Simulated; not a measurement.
# ZnRhO3: one candidate of a structure search, part 2 of 2

Aim: relax a trial structure of ZnRhO3 and see where it ends.

DFT PBE, scalar-relativistic, plane waves, PAW. The steps go on from the part before.

## (4) Relaxation on the finer mesh

The end of the coarse run is made exact in the group found at a tolerance of 0.06 Å and reduced to its primitive cell. The moments had died out, so spin is switched off.

File input.yaml:

```yaml
crystal:
  lattice:
    - [3.8672967625, 0.0, 0.0]
    - [0.0, 3.8672967625, 0.0]
    - [0.0, 0.0, 3.8672967625]
  atoms:
    - { symbol: Zn, position: [0.5, 0.5, 0.5] }
    - { symbol: Rh, position: [0.0, 0.0, 0.0] }
    - { symbol: O, position: [0.5, 0.0, 0.0] }
    - { symbol: O, position: [0.0, 0.5, 0.0] }
    - { symbol: O, position: [0.0, 0.0, 0.5] }
basis:
  ecutwfc: 420
kpoints:
  mp_grid: { grid: [10, 10, 10] }
hamiltonian:
  xc: pbe
scf:
  occupations: { method: gaussian, width: 0.1 }
output:
  forces: true
  stress: true
  eigenvalues: true
  write_density: true
  write_potential: true
  elf: true
  volumetric_format: npy
relax:
  adjacent_minimum: "off"
  f_tol: 0.01
  max_steps: 80
  cell: { stress_tol: 0.05 }
```

On the command line:

```bash
> dft run input.yaml --threads 1 --pin off --max-ram 2048MiB --backend cpu --events-out ev --progress --plain --runs-dir out
```

Output:

```text
Warning: RAYON_NUM_THREADS=1 ignored (pool sized by the plan → 1); use --threads N
Engine: dft, x86_64-unknown-linux-gnu
Pseudopotentials: kind: paw
Pseudopotential: Zn, paw, valence charge 12, recommended cutoff 420 eV (normal), Zn.paw
Pseudopotential: Rh, paw, valence charge 17, recommended cutoff 420 eV (normal), Rh.paw
Pseudopotential: O, paw, valence charge 6, recommended cutoff 420 eV (normal), O.paw
Functional definition: PBE
  parameter kappa = 0.804
  parameter beta = 0.06672455060314922
  exchange = pbe_x(kappa = kappa, mu = beta*pi^2/3)
  correlation = pbe_c(beta = beta)
Crystal: 5 atoms, lattice volume = 57.839 Å³
Basis set: ecut = 420 eV, 1141 PW (Γ), exchange–correlation on 54×54×54 points (8 copies of the dense FFT grid, shifted against one another)
Bands: 29, of which v1, the nominal top of the filled ones, is band 24 counted from 1 (23 counted from 0)
Symmetry: 48 space group operations
Space group: Pm-3m (ITA 221), of the structure as read, at distance tolerance 3.9e-5 Å
k-points: 56 of 1000
Non-local potential: Zn, projectors of the file, l = 0: 2, l = 1: 2, l = 2: 3, l = 3: 1
Non-local potential: Rh, projectors of the file, l = 0: 3, l = 1: 2, l = 2: 2, l = 3: 1
Non-local potential: O, projectors of the file, l = 0: 2, l = 1: 2, l = 2: 1
PAW form: soft (Blöchl's): semilocal exchange-correlation on the pseudo side does not see the compensation charge
PAW one-centre angular grid: Zn, 590 points (default); XC on 64 Gauss nodes
PAW one-centre angular grid: Rh, 590 points (default); XC on 64 Gauss nodes
PAW one-centre angular grid: O, 110 points (default); XC on 64 Gauss nodes
Initial density: superposition of atomic densities (neutral atoms: chi_scale 0, normalization atom), corrected by the library's trained network
Initial wavefunctions: pseudopotential atomic-orbital guess
Functional: x = pbe(κ = 0.804, μ = 0.2195149727645171), c = pbe(β = 0.06672455060314922)
SCF iter   1: F=—  HF=-11418.270818 eV  |F-HF|=—  |Δ(HF+E_count)|=         —  Δρ=1.22e-2  dr2=2.67e-2  ethr=1.77e-3  ⟨swp⟩=5.2  Hψ=6454  notcnv=0
preconditioner: auto → Kerker (q_TF=auto, 2.636 Å⁻¹)  [metal: Δε(μ)=0.004 eV  Ē_g=10.430 eV  σ=0.100 eV  W_gap=0.02  n_scr=18 (ndim 8)  ℏωp=30.5 eV  f_vac=0.000  D(μ)=7.62/eV (n_scr^D=122)]
SCF iter   2: F=—  HF=-11418.269330 eV  |F-HF|=—  |Δ(HF+E_count)|=   1.49e-3  Δρ=6.63e-3  dr2=8.73e-3  ethr=5.69e-5  ⟨swp⟩=1.7  Hψ=2326  notcnv=0
SCF iter   3: F=—  HF=-11418.267936 eV  |F-HF|=—  |Δ(HF+E_count)|=   1.39e-3  Δρ=1.17e-3  dr2=1.07e-3  ethr=1.86e-5  ⟨swp⟩=2.6  Hψ=2737  notcnv=0  defer=4
SCF iter   4: F=—  HF=-11418.267469 eV  |F-HF|=—  |Δ(HF+E_count)|=   4.67e-4  Δρ=5.45e-4  dr2=2.32e-4  ethr=2.29e-6  ⟨swp⟩=2.0  Hψ=2144  notcnv=0
SCF iter   5: F=—  HF=-11418.267428 eV  |F-HF|=—  |Δ(HF+E_count)|=   4.07e-5  Δρ=1.51e-4  dr2=1.87e-5  ethr=4.94e-7  ⟨swp⟩=2.1  Hψ=1950  notcnv=0
SCF iter   6: F=—  HF=-11418.266411 eV  |F-HF|=—  |Δ(HF+E_count)|=   1.02e-3  Δρ=4.68e-5  dr2=6.58e-7  ethr=3.97e-8  ⟨swp⟩=2.2  Hψ=2667  notcnv=0
SCF iter   7: F=-11418.266411 eV  HF=-11418.266411 eV  |F-HF|=1.13e-8  |Δ(HF+E_count)|=   2.76e-7  Δρ=1.11e-5  dr2=5.48e-8  ethr=2.13e-10  ⟨swp⟩=10.8  Hψ=11247  notcnv=0
SCF 1 converged in 7 iterations: F = -11418.266411 eV  dr2 = 5.48e-8
relax step   1: F+E_penalty+E_count = -11418.26641081 eV  Δ(F+E_penalty+E_count) = +0.000e0 eV  max|allowed force component| = 3.137e-29 eV/Å  Δτ_max = 0.0000 Å  P = +0.499 GPa  Ω = 57.839 Å³  (7 SCF iters, dr2 threshold 1.00e-7 eV, accepted)
Crystal: 5 atoms, lattice volume = 57.970 Å³
Initial density: handed on by an earlier stage of this run
Initial wavefunctions: those handed on with the density
iter 1 solved again at ethr=5.61e-7 eV; its pass at ethr=3.10e-3 eV (dr2=2.63e-4 eV) is discarded
SCF iter   1: F=—  HF=-11418.267133 eV  |F-HF|=—  |Δ(HF+E_count)|=         —  Δρ=7.06e-4  dr2=2.60e-4  ethr=5.61e-7  ⟨swp⟩=2.0  Hψ=6261  notcnv=0
preconditioner: auto → Kerker (q_TF=auto, 2.635 Å⁻¹)  [metal: Δε(μ)=0.006 eV  Ē_g=10.395 eV  σ=0.100 eV  W_gap=0.03  n_scr=18 (ndim 8)  ℏωp=30.5 eV  f_vac=0.001  D(μ)=7.71/eV (n_scr^D=122)]
SCF iter   2: F=—  HF=-11418.266087 eV  |F-HF|=—  |Δ(HF+E_count)|=   1.05e-3  Δρ=3.47e-4  dr2=7.47e-5  ethr=5.54e-7  ⟨swp⟩=1.0  Hψ=1624  notcnv=0
SCF iter   3: F=—  HF=-11418.266079 eV  |F-HF|=—  |Δ(HF+E_count)|=   8.38e-6  Δρ=1.01e-4  dr2=3.96e-6  ethr=1.59e-7  ⟨swp⟩=2.6  Hψ=2418  notcnv=0
SCF iter   4: F=—  HF=-11418.266077 eV  |F-HF|=—  |Δ(HF+E_count)|=   2.33e-6  Δρ=4.79e-5  dr2=5.13e-7  ethr=8.42e-9  ⟨swp⟩=2.0  Hψ=2273  notcnv=0
iter 5 did not close the SCF: its close was put off for the readings that it lacked (scf_convergence_deferred on its scf_iter line)
SCF iter   5: F=-11418.266077 eV  HF=-11418.266077 eV  |F-HF|=1.22e-7  |Δ(HF+E_count)|=   2.90e-8  Δρ=1.50e-5  dr2=1.55e-7  ethr=1.09e-9  ⟨swp⟩=2.2  Hψ=2930  notcnv=0
SCF iter   6: F=-11418.266077 eV  HF=-11418.266077 eV  |F-HF|=2.84e-10  |Δ(HF+E_count)|=   1.39e-8  Δρ=1.82e-6  dr2=1.68e-9  ethr=3.30e-10  ⟨swp⟩=6.0  Hψ=9815  notcnv=0
SCF 2 converged in 6 iterations: F = -11418.266077 eV  dr2 = 1.68e-9
relax step   2: F+E_penalty+E_count = -11418.26607663 eV  Δ(F+E_penalty+E_count) = +3.342e-4 eV  max|allowed force component| = 3.576e-30 eV/Å  Δτ_max = 0.0000 Å  P = +0.116 GPa  Ω = 57.970 Å³  energy of the carried Pulay correction = -5.848e-4 eV  (6 SCF iters, dr2 threshold 5.00e-7 eV, accepted)
Crystal: 5 atoms, lattice volume = 58.010 Å³
iter 1 solved again at ethr=4.34e-8 eV; its pass at ethr=3.10e-3 eV (dr2=2.04e-5 eV) is discarded
SCF iter   1: F=—  HF=-11418.266936 eV  |F-HF|=—  |Δ(HF+E_count)|=         —  Δρ=1.94e-4  dr2=2.02e-5  ethr=4.34e-8  ⟨swp⟩=2.1  Hψ=7237  notcnv=0
preconditioner: auto → Kerker (q_TF=auto, 2.634 Å⁻¹)  [metal: Δε(μ)=0.005 eV  Ē_g=10.392 eV  σ=0.100 eV  W_gap=0.03  n_scr=18 (ndim 8)  ℏωp=30.4 eV  f_vac=0.001  D(μ)=7.71/eV (n_scr^D=122)]
SCF iter   2: F=—  HF=-11418.265915 eV  |F-HF|=—  |Δ(HF+E_count)|=   1.02e-3  Δρ=1.15e-4  dr2=7.86e-6  ethr=4.29e-8  ⟨swp⟩=2.3  Hψ=2661  notcnv=0
SCF iter   3: F=—  HF=-11418.265915 eV  |F-HF|=—  |Δ(HF+E_count)|=   7.91e-7  Δρ=4.56e-5  dr2=5.56e-7  ethr=1.67e-8  ⟨swp⟩=2.5  Hψ=2630  notcnv=0
SCF iter   4: F=—  HF=-11418.265914 eV  |F-HF|=—  |Δ(HF+E_count)|=   3.57e-7  Δρ=2.20e-5  dr2=8.87e-8  ethr=1.18e-9  ⟨swp⟩=2.0  Hψ=2296  notcnv=0
SCF iter   5: F=—  HF=-11418.265914 eV  |F-HF|=—  |Δ(HF+E_count)|=   3.81e-9  Δρ=9.44e-6  dr2=5.85e-8  ethr=1.89e-10  ⟨swp⟩=2.1  Hψ=2624  notcnv=0
SCF iter   6: F=-11418.265914 eV  HF=-11418.265914 eV  |F-HF|=6.79e-9  |Δ(HF+E_count)|=   6.31e-9  Δρ=3.62e-6  dr2=8.48e-9  ethr=7.12e-11  ⟨swp⟩=5.4  Hψ=8812  notcnv=0
SCF 3 converged in 6 iterations: F = -11418.265914 eV  dr2 = 8.48e-9
relax step   3: F+E_penalty+E_count = -11418.26591418 eV  Δ(F+E_penalty+E_count) = +1.624e-4 eV  max|allowed force component| = 5.480e-29 eV/Å  Δτ_max = 0.0000 Å  P = +0.001 GPa  Ω = 58.010 Å³  energy of the carried Pulay correction = -7.616e-4 eV  (6 SCF iters, dr2 threshold 3.34e-8 eV, accepted)
Initial wavefunctions: pseudopotential atomic-orbital guess (no wavefunctions were taken with the density)
iter 1 solved again at ethr=8.24e-8 eV; its pass at ethr=3.10e-3 eV (dr2=3.87e-5 eV) is discarded
SCF iter   1: F=—  HF=-11418.267782 eV  |F-HF|=—  |Δ(HF+E_count)|=         —  Δρ=4.45e-5  dr2=4.88e-7  ethr=8.24e-8  ⟨swp⟩=3.0  Hψ=10944  notcnv=0
preconditioner: auto → Kerker (q_TF=auto, 2.634 Å⁻¹)  [metal: Δε(μ)=0.003 eV  Ē_g=10.401 eV  σ=0.100 eV  W_gap=0.02  n_scr=18 (ndim 8)  ℏωp=30.4 eV  f_vac=0.001  D(μ)=7.71/eV (n_scr^D=122)]
SCF iter   2: F=—  HF=-11418.266766 eV  |F-HF|=—  |Δ(HF+E_count)|=   1.02e-3  Δρ=2.39e-5  dr2=1.20e-7  ethr=1.04e-9  ⟨swp⟩=3.0  Hψ=3334  notcnv=0
SCF iter   3: F=—  HF=-11418.266766 eV  |F-HF|=—  |Δ(HF+E_count)|=   1.60e-8  Δρ=1.46e-5  dr2=5.10e-8  ethr=2.56e-10  ⟨swp⟩=1.0  Hψ=1624  notcnv=0
SCF iter   4: F=—  HF=-11418.266766 eV  |F-HF|=—  |Δ(HF+E_count)|=   9.72e-9  Δρ=2.43e-6  dr2=1.90e-9  ethr=1.09e-10  ⟨swp⟩=2.0  Hψ=2513  notcnv=0
SCF iter   5: F=—  HF=-11418.266766 eV  |F-HF|=—  |Δ(HF+E_count)|=   1.30e-9  Δρ=1.00e-6  dr2=3.97e-10  ethr=4.04e-12  ⟨swp⟩=2.0  Hψ=2285  notcnv=0
SCF iter   6: F=-11418.266766 eV  HF=-11418.266766 eV  |F-HF|=3.27e-11  |Δ(HF+E_count)|=  1.82e-11  Δρ=2.58e-7  dr2=4.63e-11  ethr=1.00e-12  ⟨swp⟩=4.3  Hψ=7931  notcnv=0
SCF 4 converged in 6 iterations: F = -11418.266766 eV  dr2 = 4.63e-11
relax step   4: F+E_penalty+E_count = -11418.26676571 eV  Δ(F+E_penalty+E_count) = -8.515e-4 eV  max|allowed force component| = 2.929e-29 eV/Å  Δτ_max = 0.0000 Å  P = +0.021 GPa  Ω = 58.010 Å³  stress off target by 2.12e-2 GPa  SCF on the basis re-selected at this cell (its energy is not comparable with the rows above)  (6 SCF iters)
basis re-selected at this cell: Δ(F+E_penalty+E_count) = -8.515e-4 eV, ΔP = +0.021 GPa vs the last step (what re-selecting the basis moved, of the pressure what is left beyond the Pulay correction that the steps carried, after the strain that the cell walked since its last selection, with what the two solves' SCF thresholds leave and, on support functions, any second-order correction that the steps lacked; it is no measure of the basis error at this ecutwfc). This SCF's stress stands 2.12e-2 GPa from its target on what of the cell is left free (relax.cell.stress_tol is 5.00e-2 GPa) and its largest allowed force component is 2.93e-29 eV/Å (relax.f_tol is 1.00e-2 eV/Å): within both
SCF converged after 6 iterations
Free energy (F): -11418.266766 eV
Harris-Foulkes:  -11418.266766 eV  (|F-HF|=3.27e-11)
Internal energy: -11418.228231 eV  (E = F + TS)
E sigma→0 (E₀):  -11418.247498 eV
Entropy (-TS):   -0.038535 eV (-7.707 meV/atom)
Fermi energy:    9.947869 eV
--- Per-component energies (eV) ---
  E_band       = -236.170605
  E_kinetic    = 1219.644299
  E_local      = -4841.065968  (includes V_loc(G=0)·N_el)
  E_nonlocal   = 1117.083875
  E_hartree    = 1827.198229
  E_xc         = -573.918192
  E_vxc        = -604.406480  (∫ρ·V_xc dr)
  E_paw        = -5892.482304  (= ΣΔE_a)
  E_vpaw       = -781.830229  (= ΣTr[D̂ρ^β])
  E_aug_tail   = 0.007573  (compensation charges beyond the density's cutoff)
  E_ewald      = -4274.695744
  E_smearing   = -0.038535  (= −TS)
  E_closure    = -0.000000  (closes the sum)
  Σ components = -11418.266766   (vs F -11418.266766, Δ=0.00e0)
--- Forces (eV/Å), atoms counted from 1 ---
  atom   1  Zn    -0.00000000     0.00000000    -0.00000000
  atom   2  Rh     0.00000000     0.00000000    -0.00000000
  atom   3  O      0.00000000    -0.00000000    -0.00000000
  atom   4  O     -0.00000000     0.00000000    -0.00000000
  atom   5  O     -0.00000000    -0.00000000     0.00000000
  max |Σ_I F_I| component: 2.89e-29 eV/Å
--- Stress (GPa, compression-positive) ---
        0.021241      -0.000000       0.000000
       -0.000000       0.021241       0.000000
        0.000000       0.000000       0.021241
  P = ⅓ Tr σ = 0.0212 GPa (0.212 kbar)
--- Band table (eV; the first three rows and the last of 56) ---
  k-point 0: bands = ["-70.1073", "-37.9724", "-37.9724", "-37.9724", "-9.2199", "-8.1672", "-8.1672", "3.6722", "3.6722", "3.6995", "3.6995", "3.6995", "5.1321", "5.1321", "5.1321", "7.0204", "7.0204", "7.0204", "7.7546", "7.7546", "7.7546", "7.8509", "7.8509", "7.8509", "8.8730", "9.4644", "9.4644", "19.3101", "19.3101"]
  k-point 1: bands = ["-70.1073", "-37.9735", "-37.9724", "-37.9724", "-9.1779", "-8.1643", "-8.1424", "3.6602", "3.6781", "3.6812", "3.6812", "3.7012", "4.8025", "5.1297", "5.1297", "6.6835", "6.6835", "7.0202", "7.1456", "7.7354", "7.8261", "7.8261", "8.2164", "8.2164", "9.2228", "9.4645", "10.2160", "18.4823", "19.2116"]
  k-point 2: bands = ["-70.1072", "-37.9764", "-37.9722", "-37.9722", "-9.0710", "-8.1569", "-8.0685", "3.6288", "3.6357", "3.6357", "3.6892", "3.7057", "4.0189", "5.1029", "5.1029", "6.2664", "6.2664", "6.2695", "7.0196", "7.6868", "7.8683", "7.8683", "8.8788", "8.8788", "9.4649", "9.9219", "11.3672", "17.2791", "18.9630"]
  k-point 55: bands = ["-70.1070", "-37.9824", "-37.9824", "-37.9824", "-7.6804", "-7.6804", "-7.6804", "2.0700", "2.0700", "2.9439", "3.2187", "3.2187", "3.2187", "3.7315", "3.7315", "3.7315", "3.7628", "3.7628", "8.8596", "8.8596", "8.8596", "9.8017", "10.2161", "10.2161", "10.2161", "15.5718", "15.5718", "18.0911", "18.0911"]
--- Relaxed structure (3 steps of the walk, 3 accepted, 1 SCFs on fresh bases) ---
  F+E_penalty+E_count = -11418.26676571 eV   max|allowed force component| = 2.929e-29 eV/Å   (the final SCF, on the basis selected at the relaxed cell)
  cell:  # Å, volume = 58.0096 Å³
    - [3.8710894057904794, -5.095689644524561e-34, -1.364200377274292e-34]
    - [-5.015442563508426e-34, 3.8710894057904794, 4.012354050806741e-36]
    - [-1.364200377274292e-34, 4.012354050806741e-36, 3.8710894057904794]
  atoms:
    - { symbol: Zn, position: [0.49999999999999994, 0.49999999999999994, 0.49999999999999994] }
    - { symbol: Rh, position: [1.1023529974617062e-37, -1.4589966149508537e-38, -3.242214699377044e-38] }
    - { symbol: O, position: [0.49999999999999994, 1.6211073464387408e-39, -1.884299120614998e-48] }
    - { symbol: O, position: [2.0750174074730796e-37, 0.49999999999999994, -8.105536747498957e-39] }
    - { symbol: O, position: [1.7507959373371296e-37, -3.080103963507039e-38, 0.49999999999999994] }
```

It took 12 s on 1 thread of Intel Xeon 6975P-C (Granite Rapids), shared host; peak memory 0.45 GiB.

The steps of the relaxation:

| step | energy from step 1 (eV/cell) | largest force component (eV/Å) | pressure (GPa) | volume (Å³) |
| --- | --- | --- | --- | --- |
| 1 | 0.0000 | 0.0000 | 0.50 | 57.84 |
| 2 | 0.0003 | 0.0000 | 0.12 | 57.97 |
| 3 | 0.0005 | 0.0000 | 0.00 | 58.01 |
| 4 | -0.0004 | 0.0000 | 0.02 | 58.01 |

Step 1 is the start. Step 4 repeats the geometry before it on a plane-wave basis chosen anew for that cell, so its energy need not be comparable with the rows above.

|  | before | after | change |
| --- | --- | --- | --- |
| a (Å) | 3.867 | 3.871 | +0.1 % |
| b (Å) | 3.867 | 3.871 | +0.1 % |
| c (Å) | 3.867 | 3.871 | +0.1 % |
| volume (Å³/atom) | 11.57 | 11.60 | +0.3 % |
| shortest distance (Å) | 1.934 | 1.936 | +0.1 % |
| space group (0.01 Å) | Pm-3m | Pm-3m | same |

The run keeps the 48 symmetry operations of the start, so it could not have lowered the symmetry.

Density in a lattice plane of the grid's cell (edges 3.87 and 3.87 Å, at 0.000 of the third edge), which holds Rh and O.

Values in e/Å³, 12 rows by 12 columns:
```
10.09  7.85  2.84  0.71  1.24  3.48  5.49  3.48  1.24  0.71  2.84  7.85
 3.51  2.84  1.13  0.40  0.53  1.11  1.66  1.11  0.53  0.40  1.13  2.84
 0.90  0.71  0.40  0.20  0.19  0.26  0.33  0.26  0.19  0.20  0.40  0.71
 1.81  1.24  0.53  0.19  0.10  0.09  0.10  0.09  0.10  0.19  0.53  1.24
 5.09  3.48  1.11  0.26  0.09  0.05  0.05  0.05  0.09  0.26  1.11  3.48
 7.66  5.49  1.66  0.33  0.10  0.05  0.03  0.05  0.10  0.33  1.66  5.49
 5.09  3.48  1.11  0.26  0.09  0.05  0.05  0.05  0.09  0.26  1.11  3.48
 1.81  1.24  0.53  0.19  0.10  0.09  0.10  0.09  0.10  0.19  0.53  1.24
 0.90  0.71  0.40  0.20  0.19  0.26  0.33  0.26  0.19  0.20  0.40  0.71
 3.51  2.84  1.13  0.40  0.53  1.11  1.66  1.11  0.53  0.40  1.13  2.84
10.09  7.85  2.84  0.71  1.24  3.48  5.49  3.48  1.24  0.71  2.84  7.85
15.12 10.09  3.51  0.90  1.81  5.09  7.66  5.09  1.81  0.90  3.51 10.09
```
Columns run along the first of these edges and rows up along the second, over one cell in 12 and 12 even steps from the bottom left corner. Atoms in the plane (fractional): Rh at (0.00, 1.00), O at (0.50, 1.00), O at (0.00, 0.50).

ELF in the same plane.

Ten even steps from '0' (0.03) to '9' (0.84):
```
998752158876567885125789
888753147999899974135788
666642136899999863124666
233321113689998631112333
111111001356765310011111
655421000012321000012455
999864200000000000246899
889987410000000001478998
468998631000000013689986
247999731000000013799974
468998631000000013689986
889987410000000001478998
999864200000000000246899
655421000012321000012455
111111001356765310011111
233321113689998631112333
666642136899999863124666
888753147999899974135788
998752158876567885125789
998752158864246885125789
```
Columns run along the first of these edges and rows up along the second, over one cell in 24 and 20 even steps from the bottom left corner. Atoms in the plane (fractional): Rh at (0.00, 1.00), O at (0.50, 1.00), O at (0.00, 0.50).

Both are smooth fields of the valence electrons: close to the nuclei they are not physical.

Maxima of ELF outside the ion cores: 0.84 beside O, off the lines to its neighbours, 0.6 Å from O; 0.79 in the shell around O, 0.6 Å from O.

## (5) Changed: occupations.width 0.15

File input.yaml:

```yaml
crystal:
  lattice:
    - [3.8710894058, 0.0, 0.0]
    - [0.0, 3.8710894058, 0.0]
    - [0.0, 0.0, 3.8710894058]
  atoms:
    - { symbol: Zn, position: [0.5, 0.5, 0.5] }
    - { symbol: Rh, position: [0.0, 0.0, 0.0] }
    - { symbol: O, position: [0.5, 0.0, 0.0] }
    - { symbol: O, position: [0.0, 0.5, 0.0] }
    - { symbol: O, position: [0.0, 0.0, 0.5] }
basis:
  ecutwfc: 420
kpoints:
  mp_grid: { grid: [10, 10, 10] }
hamiltonian:
  xc: pbe
scf:
  occupations: { method: gaussian, width: 0.15 }
output:
  forces: true
  eigenvalues: true
  stress: true
```

On the command line:

```bash
> dft run input.yaml --threads 1 --pin off --max-ram 2048MiB --backend cpu --events-out ev --progress --plain --runs-dir out
```

Output, cut to the lines that bear on the results:

```text
Warning: RAYON_NUM_THREADS=1 ignored (pool sized by the plan → 1); use --threads N
[...]
[... 5 set-up lines as earlier in the session ...]
[...]
Crystal: 5 atoms, lattice volume = 58.010 Å³
Basis set: ecut = 420 eV, 1141 PW (Γ), exchange–correlation on 54×54×54 points (8 copies of the dense FFT grid, shifted against one another)
Bands: 29, of which v1, the nominal top of the filled ones, is band 24 counted from 1 (23 counted from 0)
[... 2 set-up lines as earlier in the session ...]
k-points: 56 of 1000
[...]
SCF iter   1: F=—  HF=-11418.292398 eV  |F-HF|=—  |Δ(HF+E_count)|=         —  Δρ=1.23e-2  dr2=2.59e-2  ethr=1.77e-3  ⟨swp⟩=5.1  Hψ=6404  notcnv=0
[...]
SCF iter   7: F=-11418.288236 eV  HF=-11418.288236 eV  |F-HF|=1.30e-8  |Δ(HF+E_count)|=   2.27e-7  Δρ=1.05e-5  dr2=5.67e-8  ethr=2.13e-10  ⟨swp⟩=6.4  Hψ=6986  notcnv=0
[...]
SCF converged after 7 iterations
Free energy (F): -11418.288236 eV
[...]
E sigma→0 (E₀):  -11418.252863 eV
Entropy (-TS):   -0.070748 eV (-14.150 meV/atom)
Fermi energy:    9.947982 eV
[...]
--- Forces (eV/Å), atoms counted from 1 ---
  atom   1  Zn     0.00000000    -0.00000000    -0.00000000
  atom   2  Rh    -0.00000000    -0.00000000    -0.00000000
  atom   3  O      0.00000000    -0.00000000     0.00000000
  atom   4  O      0.00000000    -0.00000000    -0.00000000
  atom   5  O      0.00000000    -0.00000000     0.00000000
[...]
--- Stress (GPa, compression-positive) ---
        0.039896       0.000000       0.000000
        0.000000       0.039896       0.000000
        0.000000       0.000000       0.039896
  P = ⅓ Tr σ = 0.0399 GPa (0.399 kbar)
--- Band table (eV; the first three rows and the last of 56) ---
[... band rows left out ...]
[...]
```

Run time: 2.5 s. Hardware: 1 thread of Intel Xeon 6975P-C (Granite Rapids), shared host; peak memory 0.42 GiB.

| run | ending | energy change | pressure (GPa) | gap (eV) | force (eV/Å) | cycles | time |
| --- | --- | --- | --- | --- | --- | --- | --- |
| step 4 | converged | 0 | 0.0 | 0.00 | 0.00 | - | 12 s |
| variant | converged | -1.1 meV/atom (σ→0) | 0.0 | 0.00 | 0.00 | 7 | 2.5 s |

Changing the smearing moves the energy by -1.1 meV/atom (σ→0 values).

## (6) Summary of results

The summary covers parts 1 to 2. Changes of volume or cell count from the first structure of part 1.

| quantity | value |
| --- | --- |
| symmetry at the end (tolerance 0.05 Å) | space group Pm-3m (No. 221) |
| conventional cell | a = 3.871 Å, b = 3.871 Å, c = 3.871 Å, α = 90.00°, β = 90.00°, γ = 90.00° |
| volume | 11.60 Å³/atom |
| energy over the elements (uncorrected; H, N, O, F and Cl as molecules) | -0.28 eV/atom |
| gap on the mesh | none (metal) |

The space group Pm-3m (No. 221) is kept, and the volume per atom grows by 11.0 % from the first guess. A negative formation energy is needed for stability but isn't enough; other structures and compounds were not set against it here. No finished test with a distortion of lower symmetry is shown, so the end may be a saddle point. A spin-polarised run here lost its starting moments, which speaks against magnetism, though one start doesn't rule it out. Other magnetic orders were not searched.
